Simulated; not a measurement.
**Ni3BPd: magnetic states**

Aim, for Ni3BPd: relax the cell, then find which magnetic order is lowest.

Method: DFT PBE, scalar-relativistic, plane waves, PAW for the base; runs at other levels say so in their headings and inputs.

**1. The system as given**

The structure is cubic, space group Pm-3m (No. 221). Conventional cell: a = 3.757 Å, b = 3.757 Å, c = 3.757 Å, α = 90.00°, β = 90.00°, γ = 90.00°. Pd (site symmetry m-3m) has 12 Ni at 2.66 Å as nearest neighbours. B (site symmetry m-3m) has 6 Ni at 1.88 Å as nearest neighbours. Around Ni (site symmetry 4/mmm) lie 2 B at 1.88 Å.

Structure file:

```xyz
5
Lattice="3.7573 0.0000 0.0000 0.0000 3.7573 0.0000 0.0000 0.0000 3.7573" Properties=species:S:1:pos:R:3 pbc="T T T"
Pd    0.0000    0.0000    0.0000
B     1.8787    1.8787    1.8787
Ni    1.8787    1.8787    0.0000
Ni    1.8787    0.0000    1.8787
Ni    0.0000    1.8787    1.8787
```

The structure is invented: a known structure type filled with these elements, not a reported compound.

**2. A first look at the start**

Input file input.yaml:

```yaml
crystal:
  lattice:
    - [3.7573036491, 0.0, 0.0]
    - [0.0, 3.7573036491, 0.0]
    - [0.0, 0.0, 3.7573036491]
  atoms:
    - { symbol: Pd, position: [0.0, 0.0, 0.0] }
    - { symbol: B, position: [0.5, 0.5, 0.5] }
    - { symbol: Ni, position: [0.5, 0.5, 0.0], spin: 1.0 }
    - { symbol: Ni, position: [0.5, 0.0, 0.5], spin: 1.0 }
    - { symbol: Ni, position: [0.0, 0.5, 0.5], spin: 1.0 }
basis:
  ecutwfc: 420
kpoints:
  mp_grid: { grid: [6, 6, 6] }
hamiltonian:
  xc: pbe
scf:
  occupations: { method: gaussian, width: 0.1 }
  lower_state_search: "off"
output:
  forces: true
  stress: true
  eigenvalues: true
  populations: true
magnetization:
  spin_polarized: true
```

Started as:

```
$ dft run input.yaml --threads 1 --pin off --max-ram 2560MiB --backend cpu --events-out ev --progress --plain --runs-dir out
```

Standard output (excerpt; [...] marks lines left out):

```text
[...]
SCF converged after 21 iterations
Magnetization: 0.0000 μB (37.5000 up, 37.5000 down)
Absolute magnetization: 0.0000 μB (∫|ρ↑−ρ↓|, with the PAW one-centre terms)
Spin contamination: 0.0000 ħ² per cell (⟨S²⟩ above its minimum at these occupations)
Per-site moments (μB) at R_I (Å): [(4.4124506377441075e-6, 1.0959361418179228), (-1.568160143829828e-7, 0.774943877626875), (3.3900730451422773e-6, 0.774943877626875), (3.390073044875096e-6, 0.774943877626875), (3.390073044888737e-6, 0.774943877626875)]
Free energy (F): -24647.671855 eV
[...]
E sigma→0 (E₀):  -24647.659472 eV
Entropy (-TS):   -0.024767 eV (-4.953 meV/atom)
Fermi energy:    17.947491 eV
[...]
  atom   2  B      0.00000000    -0.00000000    -0.00000000
  atom   3  Ni    -0.00000000     0.00000000     0.00000000
  atom   4  Ni     0.00000000    -0.00000000     0.00000000
  atom   5  Ni     0.00000000     0.00000000    -0.00000000
[...]
--- Stress (GPa, compression-positive) ---
       14.373368       0.000000       0.000000
        0.000000      14.373368      -0.000000
        0.000000       0.000000      14.373368
  P = ⅓ Tr σ = 14.3734 GPa (143.734 kbar)
--- Band table (eV; the first three rows and the last of 40) ---
[...]
--- Löwdin populations: 5 sites ---
  site symbol       q [e]    m [muB]
     0     Pd     17.3178     0.0000
     1      B      4.0491    -0.0000
     2     Ni     17.5837     0.0000
     3     Ni     17.5837     0.0000
     4     Ni     17.5837     0.0000
  spilling = 0.011759 (of n_electrons = 75.000000)
```

Run time: 24 s. Hardware: 1 thread of Intel Xeon at 2.50GHz (Skylake/Cascade Lake), shared host; peak memory 0.42 GiB.

By site:

```tsv
atom	Löwdin electrons
Pd1	17.32
B2	4.05
Ni3	17.58
Ni4	17.58
Ni5	17.58
```

The Löwdin counts miss 0.88 of the 75 electrons, which the atomic orbitals do not span, so they are no charges.

From the probe: pressure 14.4 GPa, largest force 0.00 eV/Å, gap on this mesh none (metal). With stress or forces this large, a rough relaxation on a coarse mesh goes ahead of the careful one.

**3. Coarse relaxation**

Input file input.yaml:

```yaml
crystal:
  lattice:
    - [3.7573036491, 0.0, 0.0]
    - [0.0, 3.7573036491, 0.0]
    - [0.0, 0.0, 3.7573036491]
  atoms:
    - { symbol: Pd, position: [0.0, 0.0, 0.0] }
    - { symbol: B, position: [0.5, 0.5, 0.5] }
    - { symbol: Ni, position: [0.5, 0.5, 0.0] }
    - { symbol: Ni, position: [0.5, 0.0, 0.5] }
    - { symbol: Ni, position: [0.0, 0.5, 0.5] }
basis:
  ecutwfc: 420
kpoints:
  mp_grid: { grid: [6, 6, 6] }
hamiltonian:
  xc: pbe
scf:
  occupations: { method: gaussian, width: 0.1 }
output:
  forces: true
  stress: true
  eigenvalues: true
relax:
  adjacent_minimum: "off"
  f_tol: 0.05
  max_steps: 80
  cell: { stress_tol: 0.5 }
```

Started as:

```
$ dft run input.yaml --threads 1 --pin off --max-ram 2560MiB --backend cpu --events-out ev --progress --plain --runs-dir out
```

Standard output:

```text
Warning: RAYON_NUM_THREADS=1 ignored (pool sized by the plan → 1); use --threads N
Engine: dft, x86_64-unknown-linux-gnu
Pseudopotentials: kind: paw
Pseudopotential: Pd, paw, valence charge 18, recommended cutoff 420 eV (normal), Pd.paw
Pseudopotential: B, paw, valence charge 3, recommended cutoff 420 eV (normal), B.paw
Pseudopotential: Ni, paw, valence charge 18, recommended cutoff 420 eV (normal), Ni.paw
Functional definition: PBE
  parameter kappa = 0.804
  parameter beta = 0.06672455060314922
  exchange = pbe_x(kappa = kappa, mu = beta*pi^2/3)
  correlation = pbe_c(beta = beta)
Crystal: 5 atoms, lattice volume = 53.043 Å³
Basis set: ecut = 420 eV, 1021 PW (Γ), exchange–correlation on 54×54×54 points (8 copies of the dense FFT grid, shifted against one another)
Bands: 45, of which v1, the nominal top of the filled ones, is band 38 counted from 1 (37 counted from 0)
Symmetry: 48 space group operations
Space group: Pm-3m (ITA 221), of the structure as read, at distance tolerance 3.8e-5 Å
k-points: 20 of 216
Non-local potential: Pd, projectors of the file, l = 0: 2, l = 1: 2, l = 2: 2, l = 3: 1
Non-local potential: B, projectors of the file, l = 0: 2, l = 1: 2, l = 2: 1
Non-local potential: Ni, projectors of the file, l = 0: 3, l = 1: 2, l = 2: 3, l = 3: 1
PAW form: soft (Blöchl's): semilocal exchange-correlation on the pseudo side does not see the compensation charge
PAW one-centre angular grid: Pd, 590 points (default); XC on 64 Gauss nodes
PAW one-centre angular grid: B, 110 points (default); XC on 64 Gauss nodes
PAW one-centre angular grid: Ni, 590 points (default); XC on 64 Gauss nodes
Initial density: superposition of atomic densities (neutral atoms: chi_scale 0, normalization atom), corrected by the library's trained network
Initial wavefunctions: pseudopotential atomic-orbital guess
Functional: x = pbe(κ = 0.804, μ = 0.2195149727645171), c = pbe(β = 0.06672455060314922)
SCF iter   1: F=—  HF=-24647.673498 eV  |F-HF|=—  |Δ(HF+E_count)|=         —  Δρ=5.66e-3  dr2=1.79e-2  ethr=1.77e-3  ⟨swp⟩=6.0  Hψ=3270  notcnv=0  defer=10
preconditioner: auto → Resta (q_TF=auto, 2.890 Å⁻¹)  ε∞=19.3  [insulator: Δε(μ)=0.116 eV  Ē_g=7.819 eV  σ=0.100 eV  W_gap=0.57  n_scr=18 (ndim 8)  ℏωp=33.4 eV  f_vac=0.000  D(μ)=4.90/eV (n_scr^D=56)  ε∞_Penn≈19.3]
SCF iter   2: F=—  HF=-24647.672187 eV  |F-HF|=—  |Δ(HF+E_count)|=   1.31e-3  Δρ=2.45e-3  dr2=4.12e-3  ethr=2.39e-5  ⟨swp⟩=2.0  Hψ=1358  notcnv=0  defer=10
SCF iter   3: F=—  HF=-24647.671898 eV  |F-HF|=—  |Δ(HF+E_count)|=   2.89e-4  Δρ=5.52e-4  dr2=2.64e-4  ethr=5.49e-6  ⟨swp⟩=1.0  Hψ=861  notcnv=0  defer=10
SCF iter   4: F=—  HF=-24647.671866 eV  |F-HF|=—  |Δ(HF+E_count)|=   3.25e-5  Δρ=1.72e-4  dr2=9.71e-6  ethr=3.52e-7  ⟨swp⟩=1.9  Hψ=1240  notcnv=0  defer=10
SCF iter   5: F=—  HF=-24647.671856 eV  |F-HF|=—  |Δ(HF+E_count)|=   1.00e-5  Δρ=3.97e-5  dr2=6.69e-7  ethr=1.30e-8  ⟨swp⟩=2.0  Hψ=1296  notcnv=0  defer=10
SCF iter   6: F=-24647.671855 eV  HF=-24647.671855 eV  |F-HF|=3.70e-8  |Δ(HF+E_count)|=   2.38e-7  Δρ=1.05e-5  dr2=6.74e-8  ethr=1.33e-10  ⟨swp⟩=8.8  Hψ=4134  notcnv=0
SCF 1 converged in 6 iterations: F = -24647.671855 eV  dr2 = 6.74e-8
relax step   1: F+E_penalty+E_count = -24647.67185526 eV  Δ(F+E_penalty+E_count) = +0.000e0 eV  max|allowed force component| = 2.130e-28 eV/Å  Δτ_max = 0.0000 Å  P = +14.374 GPa  Ω = 53.043 Å³  (6 SCF iters, dr2 threshold 1.00e-7 eV, accepted)
Crystal: 5 atoms, lattice volume = 54.959 Å³
Basis set: ecut = 420 eV, 1045 PW (Γ), exchange–correlation on 54×54×54 points (8 copies of the dense FFT grid, shifted against one another)
Initial density: handed on by an earlier stage of this run
Initial wavefunctions: those handed on with the density
iter 1 solved again at ethr=2.95e-4 eV; its pass at ethr=3.10e-3 eV (dr2=2.21e-1 eV) is discarded
SCF iter   1: F=—  HF=-24647.825206 eV  |F-HF|=—  |Δ(HF+E_count)|=         —  Δρ=1.39e-2  dr2=2.21e-1  ethr=2.95e-4  ⟨swp⟩=1.4  Hψ=4483  notcnv=0
preconditioner: auto → Kerker (q_TF=auto, 2.873 Å⁻¹)  [metal: Δε(μ)=0.040 eV  Ē_g=7.578 eV  σ=0.100 eV  W_gap=0.22  n_scr=26 (ndim 8)  ℏωp=32.8 eV  f_vac=0.000  D(μ)=4.83/eV (n_scr^D=56)]
SCF iter   2: F=—  HF=-24647.803253 eV  |F-HF|=—  |Δ(HF+E_count)|=   2.20e-2  Δρ=6.65e-3  dr2=6.45e-2  ethr=2.95e-4  ⟨swp⟩=1.0  Hψ=900  notcnv=0
SCF iter   3: F=—  HF=-24647.793093 eV  |F-HF|=—  |Δ(HF+E_count)|=   1.02e-2  Δρ=1.40e-3  dr2=2.79e-3  ethr=8.61e-5  ⟨swp⟩=1.2  Hψ=913  notcnv=0
SCF iter   4: F=—  HF=-24647.792630 eV  |F-HF|=—  |Δ(HF+E_count)|=   4.63e-4  Δρ=3.43e-4  dr2=4.06e-5  ethr=3.72e-6  ⟨swp⟩=2.0  Hψ=1211  notcnv=0
SCF iter   5: F=—  HF=-24647.792609 eV  |F-HF|=—  |Δ(HF+E_count)|=   2.04e-5  Δρ=1.77e-4  dr2=1.28e-5  ethr=5.41e-8  ⟨swp⟩=2.0  Hψ=1496  notcnv=0
SCF iter   6: F=—  HF=-24647.792608 eV  |F-HF|=—  |Δ(HF+E_count)|=   1.70e-6  Δρ=3.65e-5  dr2=5.38e-7  ethr=1.71e-8  ⟨swp⟩=2.0  Hψ=1148  notcnv=0
SCF iter   7: F=-24647.792607 eV  HF=-24647.792607 eV  |F-HF|=3.74e-8  |Δ(HF+E_count)|=   5.15e-8  Δρ=1.00e-5  dr2=5.90e-8  ethr=6.67e-10  ⟨swp⟩=6.5  Hψ=3823  notcnv=0
SCF 2 converged in 7 iterations: F = -24647.792607 eV  dr2 = 5.90e-8
relax step   2: F+E_penalty+E_count = -24647.79260742 eV  Δ(F+E_penalty+E_count) = -1.208e-1 eV  max|allowed force component| = 2.009e-29 eV/Å  Δτ_max = 0.0000 Å  P = +6.313 GPa  Ω = 54.959 Å³  energy of the carried Pulay correction = -1.329e-3 eV  (7 SCF iters, dr2 threshold 5.00e-7 eV, accepted)
Crystal: 5 atoms, lattice volume = 56.558 Å³
Basis set: ecut = 420 eV, 1141 PW (Γ), exchange–correlation on 54×54×54 points (8 copies of the dense FFT grid, shifted against one another)
iter 1 solved again at ethr=2.01e-4 eV; its pass at ethr=3.10e-3 eV (dr2=1.51e-1 eV) is discarded
SCF iter   1: F=—  HF=-24647.847040 eV  |F-HF|=—  |Δ(HF+E_count)|=         —  Δρ=1.13e-2  dr2=1.51e-1  ethr=2.01e-4  ⟨swp⟩=1.4  Hψ=4472  notcnv=0
preconditioner: auto → Resta (q_TF=auto, 2.860 Å⁻¹)  ε∞=20.3  [insulator: Δε(μ)=0.102 eV  Ē_g=7.365 eV  σ=0.100 eV  W_gap=0.50  n_scr=26 (ndim 8)  ℏωp=32.4 eV  f_vac=0.000  D(μ)=5.06/eV (n_scr^D=80)  ε∞_Penn≈20.3]
SCF iter   2: F=—  HF=-24647.831982 eV  |F-HF|=—  |Δ(HF+E_count)|=   1.51e-2  Δρ=5.18e-3  dr2=4.03e-2  ethr=2.01e-4  ⟨swp⟩=1.0  Hψ=900  notcnv=0
SCF iter   3: F=—  HF=-24647.825853 eV  |F-HF|=—  |Δ(HF+E_count)|=   6.13e-3  Δρ=9.79e-4  dr2=1.26e-3  ethr=5.37e-5  ⟨swp⟩=1.2  Hψ=916  notcnv=0
SCF iter   4: F=—  HF=-24647.825692 eV  |F-HF|=—  |Δ(HF+E_count)|=   1.60e-4  Δρ=1.83e-4  dr2=1.16e-5  ethr=1.68e-6  ⟨swp⟩=2.1  Hψ=1318  notcnv=0
SCF iter   5: F=—  HF=-24647.825660 eV  |F-HF|=—  |Δ(HF+E_count)|=   3.16e-5  Δρ=8.23e-5  dr2=3.31e-6  ethr=1.55e-8  ⟨swp⟩=2.0  Hψ=1633  notcnv=0
SCF iter   6: F=-24647.825660 eV  HF=-24647.825660 eV  |F-HF|=2.54e-7  |Δ(HF+E_count)|=   3.32e-7  Δρ=3.02e-5  dr2=2.59e-7  ethr=6.67e-10  ⟨swp⟩=4.9  Hψ=4080  notcnv=0
SCF 3 converged in 6 iterations: F = -24647.825660 eV  dr2 = 2.59e-7
relax step   3: F+E_penalty+E_count = -24647.82565991 eV  Δ(F+E_penalty+E_count) = -3.305e-2 eV  max|allowed force component| = 3.448e-30 eV/Å  Δτ_max = 0.0000 Å  P = +0.669 GPa  Ω = 56.558 Å³  energy of the carried Pulay correction = -2.403e-3 eV  (6 SCF iters, dr2 threshold 5.00e-7 eV, accepted)
Crystal: 5 atoms, lattice volume = 56.754 Å³
iter 1 solved again at ethr=2.99e-6 eV; its pass at ethr=3.10e-3 eV (dr2=2.24e-3 eV) is discarded
SCF iter   1: F=—  HF=-24647.826286 eV  |F-HF|=—  |Δ(HF+E_count)|=         —  Δρ=1.40e-3  dr2=2.32e-3  ethr=2.99e-6  ⟨swp⟩=2.0  Hψ=3121  notcnv=0
preconditioner: auto → Resta (q_TF=auto, 2.858 Å⁻¹)  ε∞=20.5  [insulator: Δε(μ)=0.099 eV  Ē_g=7.319 eV  σ=0.100 eV  W_gap=0.51  n_scr=26 (ndim 8)  ℏωp=32.3 eV  f_vac=0.000  D(μ)=5.38/eV (n_scr^D=80)  ε∞_Penn≈20.5]
SCF iter   2: F=—  HF=-24647.826073 eV  |F-HF|=—  |Δ(HF+E_count)|=   2.12e-4  Δρ=6.38e-4  dr2=6.14e-4  ethr=2.99e-6  ⟨swp⟩=1.0  Hψ=900  notcnv=0
SCF iter   3: F=—  HF=-24647.825980 eV  |F-HF|=—  |Δ(HF+E_count)|=   9.32e-5  Δρ=1.44e-4  dr2=2.92e-5  ethr=8.19e-7  ⟨swp⟩=1.1  Hψ=902  notcnv=0
SCF iter   4: F=—  HF=-24647.825958 eV  |F-HF|=—  |Δ(HF+E_count)|=   2.23e-5  Δρ=6.68e-5  dr2=1.28e-6  ethr=3.89e-8  ⟨swp⟩=2.4  Hψ=1443  notcnv=0
iter 5 did not close the SCF: its close was put off for the readings that it lacked (scf_convergence_deferred on its scf_iter line)
SCF iter   5: F=-24647.825957 eV  HF=-24647.825958 eV  |F-HF|=6.58e-8  |Δ(HF+E_count)|=   2.45e-7  Δρ=1.53e-5  dr2=9.39e-8  ethr=1.71e-9  ⟨swp⟩=2.0  Hψ=1495  notcnv=0
SCF iter   6: F=-24647.825958 eV  HF=-24647.825958 eV  |F-HF|=6.61e-9  |Δ(HF+E_count)|=   9.04e-9  Δρ=4.59e-6  dr2=1.08e-8  ethr=1.25e-10  ⟨swp⟩=2.8  Hψ=2858  notcnv=0
SCF 4 converged in 6 iterations: F = -24647.825958 eV  dr2 = 1.08e-8
relax step   4: F+E_penalty+E_count = -24647.82595751 eV  Δ(F+E_penalty+E_count) = -2.976e-4 eV  max|allowed force component| = 9.403e-29 eV/Å  Δτ_max = 0.0000 Å  P = +0.032 GPa  Ω = 56.754 Å³  energy of the carried Pulay correction = -2.532e-3 eV  (6 SCF iters, dr2 threshold 5.00e-7 eV, accepted)
Initial wavefunctions: pseudopotential atomic-orbital guess (no wavefunctions were taken with the density)
iter 1 solved again at ethr=6.66e-8 eV; its pass at ethr=3.10e-3 eV (dr2=5.00e-5 eV) is discarded
SCF iter   1: F=—  HF=-24647.827090 eV  |F-HF|=—  |Δ(HF+E_count)|=         —  Δρ=1.02e-3  dr2=1.38e-5  ethr=6.66e-8  ⟨swp⟩=3.0  Hψ=5524  notcnv=0
preconditioner: auto → Kerker (q_TF=auto, 2.858 Å⁻¹)  [metal: Δε(μ)=0.096 eV  Ē_g=7.316 eV  σ=0.100 eV  W_gap=0.50  n_scr=26 (ndim 8)  ℏωp=32.3 eV  f_vac=0.000  D(μ)=5.43/eV (n_scr^D=80)]
SCF iter   2: F=—  HF=-24647.828287 eV  |F-HF|=—  |Δ(HF+E_count)|=   1.20e-3  Δρ=5.21e-4  dr2=4.00e-6  ethr=1.84e-8  ⟨swp⟩=1.3  Hψ=906  notcnv=0
SCF iter   3: F=—  HF=-24647.828699 eV  |F-HF|=—  |Δ(HF+E_count)|=   4.12e-4  Δρ=1.18e-5  dr2=3.10e-8  ethr=5.33e-9  ⟨swp⟩=1.2  Hψ=905  notcnv=0
iter 4 did not close the SCF: its close was put off for the readings that it lacked (scf_convergence_deferred on its scf_iter line)
SCF iter   4: F=-24647.828699 eV  HF=-24647.828699 eV  |F-HF|=1.45e-9  |Δ(HF+E_count)|=   5.17e-9  Δρ=2.17e-6  dr2=8.11e-10  ethr=4.14e-11  ⟨swp⟩=2.0  Hψ=1634  notcnv=0
iter 5 did not close the SCF: its close was put off for the readings that it lacked (scf_convergence_deferred on its scf_iter line)
SCF iter   5: F=-24647.828699 eV  HF=-24647.828699 eV  |F-HF|=6.33e-10  |Δ(HF+E_count)|=   1.86e-9  Δρ=1.52e-6  dr2=5.54e-10  ethr=1.08e-12  ⟨swp⟩=2.0  Hψ=1648  notcnv=0
SCF iter   6: F=-24647.828699 eV  HF=-24647.828699 eV  |F-HF|=1.82e-11  |Δ(HF+E_count)|=  7.35e-10  Δρ=7.44e-7  dr2=1.54e-10  ethr=1.00e-12  ⟨swp⟩=2.0  Hψ=2616  notcnv=0
SCF 5 converged in 6 iterations: F = -24647.828699 eV  dr2 = 1.54e-10
relax step   5: F+E_penalty+E_count = -24647.82869944 eV  Δ(F+E_penalty+E_count) = -2.742e-3 eV  max|allowed force component| = 9.456e-29 eV/Å  Δτ_max = 0.0000 Å  P = +0.070 GPa  Ω = 56.754 Å³  stress off target by 7.01e-2 GPa  SCF on the basis re-selected at this cell (its energy is not comparable with the rows above)  (6 SCF iters)
basis re-selected at this cell: Δ(F+E_penalty+E_count) = -2.742e-3 eV, ΔP = +0.038 GPa vs the last step (what re-selecting the basis moved, of the pressure what is left beyond the Pulay correction that the steps carried, after the strain that the cell walked since its last selection, with what the two solves' SCF thresholds leave and, on support functions, any second-order correction that the steps lacked; it is no measure of the basis error at this ecutwfc). This SCF's stress stands 7.01e-2 GPa from its target on what of the cell is left free (relax.cell.stress_tol is 5.00e-1 GPa) and its largest allowed force component is 9.46e-29 eV/Å (relax.f_tol is 5.00e-2 eV/Å): within both
SCF converged after 6 iterations
Free energy (F): -24647.828699 eV
Harris-Foulkes:  -24647.828699 eV  (|F-HF|=1.82e-11)
Internal energy: -24647.801531 eV  (E = F + TS)
E sigma→0 (E₀):  -24647.815115 eV
Entropy (-TS):   -0.027168 eV (-5.434 meV/atom)
Fermi energy:    16.439314 eV
--- Per-component energies (eV) ---
  E_band       = -1102.411899
  E_kinetic    = 1410.273845
  E_local      = -13082.222571  (includes V_loc(G=0)·N_el)
  E_nonlocal   = 2141.369348
  E_hartree    = 5460.687668
  E_xc         = -454.623890
  E_vxc        = -576.976544  (∫ρ·V_xc dr)
  E_paw        = -8722.567094  (= ΣΔE_a)
  E_vpaw       = -1916.231300  (= ΣTr[D̂ρ^β])
  E_aug_tail   = 0.001738  (compensation charges beyond the density's cutoff)
  E_ewald      = -11400.720573
  E_smearing   = -0.027168  (= −TS)
  E_closure    = -0.000000  (closes the sum)
  Σ components = -24647.828699   (vs F -24647.828699, Δ=0.00e0)
--- Forces (eV/Å), atoms counted from 1 ---
  atom   1  Pd    -0.00000000    -0.00000000    -0.00000000
  atom   2  B     -0.00000000     0.00000000    -0.00000000
  atom   3  Ni     0.00000000    -0.00000000    -0.00000000
  atom   4  Ni    -0.00000000     0.00000000    -0.00000000
  atom   5  Ni     0.00000000     0.00000000     0.00000000
  max |Σ_I F_I| component: 3.21e-29 eV/Å
--- Stress (GPa, compression-positive) ---
        0.070050       0.000000      -0.000000
        0.000000       0.070050       0.000000
       -0.000000       0.000000       0.070050
  P = ⅓ Tr σ = 0.0701 GPa (0.701 kbar)
--- Band table (eV; the first three rows and the last of 20) ---
  k-point 0: bands = ["-86.6236", "-86.6132", "-86.6132", "-67.4057", "-47.4213", "-47.4213", "-47.4213", "-46.8235", "-46.8235", "-46.8235", "-46.8169", "-46.8169", "-46.8169", "-33.1367", "-33.1367", "-33.1367", "5.9156", "11.3294", "12.2921", "12.2921", "12.7343", "12.7343", "12.7343", "14.3684", "14.3684", "14.3684", "14.8309", "14.8309", "14.8309", "14.9890", "14.9890", "15.8879", "15.8879", "15.8879", "16.0444", "16.0444", "16.1834", "16.5746", "16.5746", "16.5746", "21.7802", "23.8653", "23.8653", "24.1415", "24.1415"]
  k-point 1: bands = ["-86.6230", "-86.6138", "-86.6132", "-67.4057", "-47.4211", "-47.4211", "-47.4207", "-46.8239", "-46.8231", "-46.8231", "-46.8174", "-46.8174", "-46.8170", "-33.1378", "-33.1368", "-33.1368", "6.1414", "11.3934", "12.3559", "12.4308", "12.7057", "12.7057", "12.8338", "13.6289", "14.2496", "14.3931", "14.3931", "14.5216", "14.5216", "14.9978", "15.3971", "15.8881", "15.9859", "16.0323", "16.1099", "16.1099", "16.1108", "16.5742", "16.7388", "16.7388", "21.9272", "22.9727", "23.7990", "24.0799", "24.0799"]
  k-point 2: bands = ["-86.6214", "-86.6154", "-86.6132", "-67.4056", "-47.4207", "-47.4207", "-47.4197", "-46.8247", "-46.8221", "-46.8221", "-46.8188", "-46.8188", "-46.8172", "-33.1400", "-33.1368", "-33.1368", "6.7218", "10.8728", "12.6089", "12.6299", "12.6299", "12.7529", "13.0749", "13.1105", "13.9344", "14.1469", "14.1469", "14.6371", "14.6371", "14.9915", "15.2073", "15.5924", "15.6909", "15.6909", "15.7934", "15.8885", "16.0149", "16.5735", "17.6183", "17.6183", "22.1185", "22.3992", "23.5521", "23.5521", "23.6403"]
  k-point 19: bands = ["-86.6167", "-86.6167", "-86.6167", "-67.4054", "-47.4717", "-47.3928", "-47.3928", "-46.8450", "-46.8450", "-46.8450", "-46.7975", "-46.7975", "-46.7975", "-33.1396", "-33.1396", "-33.1396", "9.7142", "10.3191", "10.3191", "10.3191", "13.1446", "13.2630", "13.2630", "13.2630", "14.2735", "14.2735", "14.6377", "14.6377", "14.6377", "15.8026", "15.8026", "15.8026", "15.9691", "15.9691", "15.9691", "16.3268", "16.3268", "16.5168", "16.5168", "16.5168", "19.3207", "19.3207", "19.3207", "21.8659", "30.1688"]
--- Relaxed structure (4 steps of the walk, 4 accepted, 1 SCFs on fresh bases) ---
  F+E_penalty+E_count = -24647.82869944 eV   max|allowed force component| = 9.456e-29 eV/Å   (the final SCF, on the basis selected at the relaxed cell)
  cell:  # Å, volume = 56.7538 Å³
    - [3.842951785690121, 3.932106969790606e-34, 2.5679065925163148e-34]
    - [-1.2037062152420224e-34, 3.842951785690121, -6.419766481290786e-35]
    - [-2.5679065925163148e-34, -6.419766481290786e-35, 3.842951785690121]
  atoms:
    - { symbol: Pd, position: [2.0161597665276276e-34, 8.201327863821318e-35, 1.7086099716299942e-35] }
    - { symbol: B, position: [0.49999999999999994, 0.49999999999999994, 0.49999999999999994] }
    - { symbol: Ni, position: [0.49999999999999994, 0.49999999999999994, -1.6148844378377046e-47] }
    - { symbol: Ni, position: [0.49999999999999994, 1.3668879773028468e-35, 0.49999999999999994] }
    - { symbol: Ni, position: [-7.176161880848797e-35, 0.49999999999999994, 0.49999999999999994] }
```

It took 30 s on 1 thread of Intel Xeon at 2.50GHz (Skylake/Cascade Lake), shared host; peak memory 0.4 GiB.

Step by step:

```csv
step,energy from step 1 (eV/cell),largest force component (eV/Å),pressure (GPa),volume (Å³)
1,0.0000,0.0000,14.37,53.04
2,-0.1208,0.0000,6.31,54.96
3,-0.1538,0.0000,0.67,56.56
4,-0.1541,0.0000,0.03,56.75
5,-0.1568,0.0000,0.07,56.75
```

Step 1 is the start. Step 5 repeats the geometry before it on a plane-wave basis chosen anew for that cell, so its energy need not be comparable with the rows above.

|  | before | after | change |
| --- | --- | --- | --- |
| a (Å) | 3.757 | 3.843 | +2.3 % |
| b (Å) | 3.757 | 3.843 | +2.3 % |
| c (Å) | 3.757 | 3.843 | +2.3 % |
| volume (Å³/atom) | 10.61 | 11.35 | +7.0 % |
| shortest distance (Å) | 1.879 | 1.921 | +2.3 % |
| space group (0.01 Å) | Pm-3m | Pm-3m | same |

Forces and stress were held to the start's 48 operations: a distortion of lower symmetry was not tested.

[end of part 1 of 2]
